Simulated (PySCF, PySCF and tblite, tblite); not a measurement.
# C₅H₅FO₃: conformers and averaged spectra

Which conformers does C₅H₅FO₃ (`O=CO[C@H]1COC=C1F`) populate, and what do their averaged NMR parameters look like?

Programs: PySCF 2.14.0 with density-fitted response routines of our own, and tblite 0.8.0. All values are computed, except where a source is named. Atoms count from 0 throughout.

### Step 1. The starting structure

14 atoms, charge 0, multiplicity 1; geometry from: MMFF94s geometry.

Bonds of the start (Å): C1–H9 1.11, C1–O2 1.34, C3–C4 1.55, C3–C7 1.48, C3–H10 1.09, C4–H11 1.09, C4–H12 1.09, C4–O5 1.45, C6–C7 1.33, C6–H13 1.07, C7–F8 1.33, O0–C1 1.22, O2–C3 1.45, O5–C6 1.38.

### Step 2. GFN2-xTB relaxation, conformer 1

What the job is given:

```
{"job": {"xc": "GFN2-xTB", "basis": "xTB", "kind": "relax"}, "charge": 0, "multiplicity": 1}
O      2.496800    -0.529500    -1.125500
C      2.366200    -0.149500     0.021600
O      1.251100     0.322000     0.606500
C      0.126000     0.418600    -0.300900
C     -0.518900    -0.959500    -0.571500
O     -1.766300    -1.064600     0.164300
C     -1.974100     0.220600     0.622000
C     -0.984000     1.079900     0.413700
F     -1.006400     2.358200     0.792200
H      3.176100    -0.167000     0.782300
H      0.400400     0.942200    -1.210800
H      0.115200    -1.805400    -0.294700
H     -0.778300    -1.047900    -1.631300
H     -2.904400     0.381500     1.131600
```

Launch:

```bash
> OMP_NUM_THREADS=1 python ens_run.py task.json out
```

This one command runs the whole study; its stages follow in the order run.

Output:

```text
step      E/eV     max force
  0    -820.50949    2.017
  1    -820.60798    1.819
  2    -820.63106    1.038
  3    -820.64469    0.338
  4    -820.65136    0.242
  5    -820.65674    0.279
  6    -820.65911    0.149
  7    -820.66077    0.129
  8    -820.66218    0.096
  9    -820.66294    0.065
 10    -820.66358    0.063
 11    -820.66408    0.061
 12    -820.66453    0.057
 13    -820.66491    0.056
 14    -820.66525    0.054
 15    -820.66551    0.050
 16    -820.66575    0.050
 17    -820.66603    0.053
 18    -820.66640    0.060
 19    -820.66676    0.051
 20    -820.66697    0.033
 21    -820.66697    0.033
 22    -820.66702    0.035
 23    -820.66713    0.026
 24    -820.66721    0.025
 25    -820.66733    0.025
 26    -820.66743    0.025
 27    -820.66752    0.021
 28    -820.66759    0.028
 29    -820.66768    0.022
 30    -820.66778    0.024
 31    -820.66786    0.031
 32    -820.66794    0.033
 33    -820.66804    0.035
 34    -820.66818    0.035
 35    -820.66836    0.045
 36    -820.66855    0.045
 37    -820.66877    0.041
 38    -820.66902    0.053
 39    -820.66930    0.056
 40    -820.66958    0.050
 41    -820.66985    0.050
 42    -820.67013    0.046
 43    -820.67042    0.044
 44    -820.67067    0.040
 45    -820.67087    0.045
 46    -820.67101    0.036
 47    -820.67111    0.024
 48    -820.67118    0.025
 49    -820.67123    0.023
 50    -820.67127    0.023
 51    -820.67132    0.021
 52    -820.67137    0.020
 53    -820.67140    0.022
 54    -820.67143    0.013
 55    -820.67145    0.012
 56    -820.67147    0.012
 57    -820.67150    0.018
 58    -820.67153    0.021
 59    -820.67156    0.018
 60    -820.67159    0.014
 61    -820.67161    0.015
 62    -820.67165    0.017
 63    -820.67169    0.019
 64    -820.67174    0.018
 65    -820.67178    0.014
 66    -820.67180    0.011
 67    -820.67182    0.012
 68    -820.67184    0.016
 69    -820.67186    0.018
 70    -820.67189    0.018
 71    -820.67191    0.010
 72    -820.67193    0.010
 73    -820.67195    0.013
 74    -820.67197    0.013
 75    -820.67199    0.015
 76    -820.67203    0.018
 77    -820.67208    0.024
 78    -820.67215    0.026
 79    -820.67224    0.023
 80    -820.67235    0.028
 81    -820.67245    0.028
 82    -820.67242    0.148
 83    -820.67263    0.039
 84    -820.67272    0.036
 85    -820.67272    0.229
 86    -820.67302    0.037
 87    -820.67309    0.021
 88    -820.67312    0.104
 89    -820.67316    0.037
 90    -820.67319    0.025
 91    -820.67327    0.014
 92    -820.67332    0.037
 93    -820.67337    0.051
 94    -820.67344    0.043
 95    -820.67351    0.018
 96    -820.67347    0.119
 97    -820.67358    0.018
 98    -820.67362    0.014
 99    -820.67369    0.065
100    -820.67372    0.016
101    -820.67374    0.014
102    -820.67377    0.039
103    -820.67378    0.006
104    -820.67379    0.007
105    -820.67380    0.023
106    -820.67381    0.010
107    -820.67383    0.009
108    -820.67384    0.008
109    -820.67386    0.011
110    -820.67387    0.025
111    -820.67388    0.022
112    -820.67390    0.012
113    -820.67392    0.013
114    -820.67395    0.010
115    -820.67397    0.008
116    -820.67397    0.010
117    -820.67398    0.007
118    -820.67399    0.007
119    -820.67399    0.006
120    -820.67400    0.005
121    -820.67400    0.004
```

Gain 0.165 eV; displacement 0.31 Å root mean square.

GFN2-xTB relaxation, conformer 2:

What the job is given:

```
{"job": {"xc": "GFN2-xTB", "basis": "xTB", "kind": "relax"}, "charge": 0, "multiplicity": 1}
O      1.318500     0.050100     1.752500
C      2.003200    -0.016600     0.747700
O      1.605000    -0.132000    -0.523900
C      0.190300    -0.081400    -0.827300
C     -0.668100    -1.178700    -0.147200
O     -1.896700    -0.564900     0.327000
C     -1.636900     0.794100     0.240700
C     -0.504700     1.134300    -0.360400
F     -0.098500     2.387200    -0.571300
H      3.105000    -0.025100     0.781100
H      0.097700    -0.166400    -1.910300
H     -0.176900    -1.686900     0.682300
H     -0.949600    -1.945800    -0.873400
H     -2.389000     1.431700     0.660400
```

Output:

```text
step      E/eV     max force
  0    -820.42128    2.099
  1    -820.50176    2.535
  2    -820.54728    0.507
  3    -820.56188    0.452
  4    -820.58121    0.303
  5    -820.58843    0.375
  6    -820.59418    0.227
  7    -820.59852    0.167
  8    -820.60131    0.103
  9    -820.60244    0.073
 10    -820.60331    0.072
 11    -820.60405    0.083
 12    -820.60491    0.081
 13    -820.60581    0.074
 14    -820.60666    0.064
 15    -820.60737    0.078
 16    -820.60809    0.084
 17    -820.60909    0.085
 18    -820.61068    0.118
 19    -820.61284    0.137
 20    -820.61504    0.141
 21    -820.61681    0.124
 22    -820.61837    0.117
 23    -820.62012    0.138
 24    -820.62183    0.108
 25    -820.62297    0.078
 26    -820.62366    0.060
 27    -820.62419    0.061
 28    -820.62463    0.056
 29    -820.62496    0.040
 30    -820.62520    0.046
 31    -820.62541    0.049
 32    -820.62566    0.050
 33    -820.62592    0.041
 34    -820.62613    0.040
 35    -820.62613    0.040
 36    -820.62622    0.037
 37    -820.62650    0.034
 38    -820.62656    0.034
 39    -820.62680    0.034
 40    -820.62692    0.049
 41    -820.62702    0.036
 42    -820.62713    0.039
 43    -820.62731    0.038
 44    -820.62765    0.048
 45    -820.62791    0.039
 46    -820.62806    0.025
 47    -820.62816    0.023
 48    -820.62826    0.028
 49    -820.62834    0.028
 50    -820.62840    0.021
 51    -820.62844    0.012
 52    -820.62846    0.011
 53    -820.62848    0.010
 54    -820.62850    0.011
 55    -820.62852    0.011
 56    -820.62854    0.010
 57    -820.62857    0.014
 58    -820.62859    0.014
 59    -820.62862    0.014
 60    -820.62866    0.021
 61    -820.62871    0.022
 62    -820.62878    0.026
 63    -820.62885    0.025
 64    -820.62891    0.021
 65    -820.62897    0.018
 66    -820.62900    0.017
 67    -820.62904    0.016
 68    -820.62906    0.014
 69    -820.62908    0.010
 70    -820.62910    0.009
 71    -820.62911    0.007
 72    -820.62911    0.006
 73    -820.62912    0.006
 74    -820.62912    0.005
 75    -820.62912    0.006
 76    -820.62913    0.007
 77    -820.62913    0.006
 78    -820.62914    0.004
 79    -820.62914    0.004
```

Relaxing gained 0.208 eV and moved the atoms by 0.17 Å on average (rms).

### Step 3. Shieldings, conformer 1: B97-2/pcSseg-1

What the job is given:

```
{"job": {"xc": "B97-2", "basis": "pcSseg-1", "kind": "nmr", "pop": true}, "charge": 0, "multiplicity": 1}
O      2.707897     0.258961    -1.139128
C      2.451297     0.050244     0.007698
O      1.247255    -0.014060     0.553204
C      0.117306     0.219372    -0.305697
C     -0.672649    -1.078069    -0.561959
O     -1.937044    -0.952240     0.090770
C     -2.020030     0.290904     0.618206
C     -0.928487     1.021806     0.417310
F     -0.712773     2.285495     0.798864
H      3.199294    -0.124766     0.797897
H      0.491008     0.690757    -1.222006
H     -0.150922    -1.941802    -0.141897
H     -0.853002    -1.245292    -1.626750
H     -2.939827     0.538218     1.113003
```

Output:

```text
coarse grid: 12880 points
cycle   1  E = -518.4934416928  dE =  1.777e+00  |g| = 1.060e+00  |ddm| = 3.504e+00
cycle   2  E = -518.0079172953  dE =  4.855e-01  |g| = 1.913e+00  |ddm| = 1.839e+00
cycle   3  E = -518.6710915195  dE = -6.632e-01  |g| = 3.257e-01  |ddm| = 1.362e+00
cycle   4  E = -518.6893130630  dE = -1.822e-02  |g| = 1.194e-01  |ddm| = 2.766e-01
cycle   5  E = -518.6917248266  dE = -2.412e-03  |g| = 1.780e-02  |ddm| = 6.966e-02
cycle   6  E = -518.6917833816  dE = -5.855e-05  |g| = 8.186e-03  |ddm| = 2.026e-02
cycle   7  E = -518.6917941308  dE = -1.075e-05  |g| = 3.159e-03  |ddm| = 7.764e-03
cycle   8  E = -518.6917962194  dE = -2.089e-06  |g| = 6.218e-04  |ddm| = 2.758e-03
final grid: 128128 points
cycle   9  E = -518.7796411704  dE = -6.841e-05  |g| = 9.705e-03  |ddm| = 3.832e-02
cycle  10  E = -518.7796229044  dE =  1.827e-05  |g| = 1.437e-02  |ddm| = 1.492e-02
cycle  11  E = -518.7796546629  dE = -3.176e-05  |g| = 1.215e-03  |ddm| = 1.010e-02
cycle  12  E = -518.7796549557  dE = -2.928e-07  |g| = 4.866e-04  |ddm| = 1.332e-03
cycle  13  E = -518.7796550022  dE = -4.649e-08  |g| = 1.630e-04  |ddm| = 4.351e-04
cycle  14  E = -518.7796550074  dE = -5.243e-09  |g| = 4.435e-05  |ddm| = 1.334e-04
cycle  15  E = -518.7796550077  dE = -2.854e-10  |g| = 2.116e-05  |ddm| = 3.538e-05
converged SCF energy = -518.7796550077

GIAO shielding tensors (ppm)
atom      isotropic    diamagn.    paramagn.     s11        s22        s33       span
  0 O      -88.144     402.074    -490.218   -365.528   -205.299    306.394    671.922
  1 C       24.549     245.752    -221.203    -76.829     73.617     76.859    153.687
  2 O       90.342     401.408    -311.066    -80.211    164.808    186.429    266.640
  3 C      113.457     250.867    -137.410     78.674    126.592    135.106     56.432
  4 C      109.050     246.693    -137.642     79.386     99.030    148.735     69.349
  5 O      253.863     395.037    -141.174    218.024    229.814    313.749     95.725
  6 C       47.122     253.883    -206.761    -29.681     63.659    107.388    137.069
  7 C       34.062     251.098    -217.036    -41.275     62.346     81.114    122.389
  8 F      368.646     472.868    -104.222    319.032    340.978    445.928    126.897
  9 H       23.660      26.155      -2.495     19.180     23.766     28.035      8.855
 10 H       24.888      32.594      -7.706     21.202     26.072     27.391      6.189
 11 H       27.470      30.153      -2.684     23.536     28.066     30.807      7.271
 12 H       27.137      29.570      -2.433     22.533     27.494     31.385      8.851
 13 H       25.080      29.001      -3.921     23.612     24.738     26.889      3.277
```

It took 37 s on 1 thread of Arm Neoverse N1, shared host; peak memory 0.8 GiB.

Key values: HOMO -6.49 eV, LUMO -0.17 eV; dipole 1.55 D.

### Step 4. Single-point energy, conformer 1: PBE0/def2-SVP

Changed since step 3:

```diff
@@ -1,2 +1,2 @@
-{"job": {"xc": "B97-2", "basis": "pcSseg-1", "kind": "nmr", "pop": true}, "charge": 0, "multiplicity": 1}
+{"job": {"xc": "PBE0", "basis": "def2-SVP", "kind": "sp"}, "charge": 0, "multiplicity": 1}
 O      2.707897     0.258961    -1.139128
```

Output:

```text
coarse grid: 12880 points
cycle   1  E = -517.7832778383  dE =  1.752e+00  |g| = 1.011e+00  |ddm| = 4.198e+00
cycle   2  E = -517.3541728195  dE =  4.291e-01  |g| = 1.797e+00  |ddm| = 2.232e+00
cycle   3  E = -517.9574513145  dE = -6.033e-01  |g| = 2.927e-01  |ddm| = 1.602e+00
cycle   4  E = -517.9724785413  dE = -1.503e-02  |g| = 1.068e-01  |ddm| = 3.045e-01
cycle   5  E = -517.9745284288  dE = -2.050e-03  |g| = 1.448e-02  |ddm| = 7.732e-02
cycle   6  E = -517.9745657349  dE = -3.731e-05  |g| = 7.697e-03  |ddm| = 2.146e-02
cycle   7  E = -517.9745762922  dE = -1.056e-05  |g| = 2.504e-03  |ddm| = 8.716e-03
cycle   8  E = -517.9745776827  dE = -1.390e-06  |g| = 5.311e-04  |ddm| = 2.754e-03
final grid: 128128 points
cycle   9  E = -518.0648040112  dE = -2.041e-05  |g| = 1.334e-02  |ddm| = 3.182e-02
cycle  10  E = -518.0647578895  dE =  4.612e-05  |g| = 2.072e-02  |ddm| = 2.375e-02
cycle  11  E = -518.0648370774  dE = -7.919e-05  |g| = 1.817e-03  |ddm| = 1.500e-02
cycle  12  E = -518.0648377553  dE = -6.779e-07  |g| = 3.902e-04  |ddm| = 1.762e-03
cycle  13  E = -518.0648377831  dE = -2.782e-08  |g| = 1.274e-04  |ddm| = 4.351e-04
cycle  14  E = -518.0648377862  dE = -3.044e-09  |g| = 4.661e-05  |ddm| = 1.418e-04
cycle  15  E = -518.0648377866  dE = -4.304e-10  |g| = 1.719e-05  |ddm| = 5.839e-05
converged SCF energy = -518.0648377866
```

Run time: 14 s. Hardware: 1 thread of Arm Neoverse N1, shared host; peak memory 0.58 GiB.

Key values: HOMO -6.62 eV, LUMO 0.06 eV; dipole 1.46 D.

### Step 5. Shieldings, conformer 2: B97-2/pcSseg-1

What the job is given:

```
{"job": {"xc": "B97-2", "basis": "pcSseg-1", "kind": "nmr", "pop": false}, "charge": 0, "multiplicity": 1}
O      1.186824     0.217627     1.729117
C      1.915831     0.027917     0.804974
O      1.585460    -0.172216    -0.463540
C      0.205904    -0.115369    -0.859227
C     -0.680747    -1.201212    -0.214864
O     -1.726077    -0.544408     0.500840
C     -1.572354     0.789984     0.350804
C     -0.529097     1.117974    -0.403327
F     -0.129467     2.344897    -0.761996
H      3.016867    -0.017866     0.873428
H      0.267389    -0.195965    -1.949132
H     -0.108195    -1.810666     0.489542
H     -1.138773    -1.853565    -0.962474
H     -2.294244     1.412395     0.843689
```

Output:

```text
coarse grid: 12880 points
cycle   1  E = -518.4838487443  dE =  1.785e+00  |g| = 1.067e+00  |ddm| = 3.504e+00
cycle   2  E = -517.9706918185  dE =  5.132e-01  |g| = 1.950e+00  |ddm| = 1.869e+00
cycle   3  E = -518.6640399546  dE = -6.933e-01  |g| = 3.343e-01  |ddm| = 1.400e+00
cycle   4  E = -518.6832728450  dE = -1.923e-02  |g| = 1.219e-01  |ddm| = 2.969e-01
cycle   5  E = -518.6858269487  dE = -2.554e-03  |g| = 1.788e-02  |ddm| = 7.439e-02
cycle   6  E = -518.6858891945  dE = -6.225e-05  |g| = 7.454e-03  |ddm| = 1.945e-02
cycle   7  E = -518.6858986360  dE = -9.441e-06  |g| = 2.811e-03  |ddm| = 7.001e-03
final grid: 128128 points
cycle   8  E = -518.7741012127  dE = -6.059e-05  |g| = 1.378e-02  |ddm| = 3.574e-02
cycle   9  E = -518.7740302775  dE =  7.094e-05  |g| = 2.368e-02  |ddm| = 2.625e-02
cycle  10  E = -518.7741315157  dE = -1.012e-04  |g| = 2.562e-03  |ddm| = 1.864e-02
cycle  11  E = -518.7741329599  dE = -1.444e-06  |g| = 5.448e-04  |ddm| = 2.284e-03
cycle  12  E = -518.7741330010  dE = -4.118e-08  |g| = 2.666e-04  |ddm| = 4.531e-04
cycle  13  E = -518.7741330128  dE = -1.180e-08  |g| = 9.016e-05  |ddm| = 2.005e-04
cycle  14  E = -518.7741330144  dE = -1.525e-09  |g| = 1.643e-05  |ddm| = 6.070e-05
cycle  15  E = -518.7741330144  dE = -5.844e-11  |g| = 4.117e-06  |ddm| = 1.488e-05
converged SCF energy = -518.7741330144

GIAO shielding tensors (ppm)
atom      isotropic    diamagn.    paramagn.     s11        s22        s33       span
  0 O     -120.972     403.796    -524.768   -415.098   -236.935    289.117    704.215
  1 C       24.609     247.008    -222.399    -78.075     72.593     79.311    157.386
  2 O      110.339     400.784    -290.445    -41.287    161.243    211.061    252.348
  3 C      105.399     250.317    -144.918     78.300    105.258    132.639     54.339
  4 C      111.172     247.339    -136.167     80.058    101.136    152.323     72.265
  5 O      244.450     395.320    -150.870    209.946    224.274    299.130     89.184
  6 C       45.439     253.686    -208.247    -32.252     60.502    108.066    140.318
  7 C       35.639     253.654    -218.014    -38.361     62.456     82.822    121.183
  8 F      371.554     473.485    -101.930    321.649    345.197    447.817    126.168
  9 H       23.721      26.183      -2.462     19.142     23.388     28.634      9.492
 10 H       26.223      30.351      -4.128     22.580     26.257     29.831      7.251
 11 H       27.067      30.653      -3.586     24.355     26.892     29.954      5.599
 12 H       27.198      29.118      -1.920     22.710     26.940     31.943      9.233
 13 H       25.087      29.433      -4.345     23.599     24.928     26.735      3.136
```

Wall time 36 s (1 thread of Arm Neoverse N1, shared host); peak memory 0.84 GiB.

Key values: HOMO -6.24 eV, LUMO -0.08 eV; dipole 2.39 D.

[end of part 1 of 3]
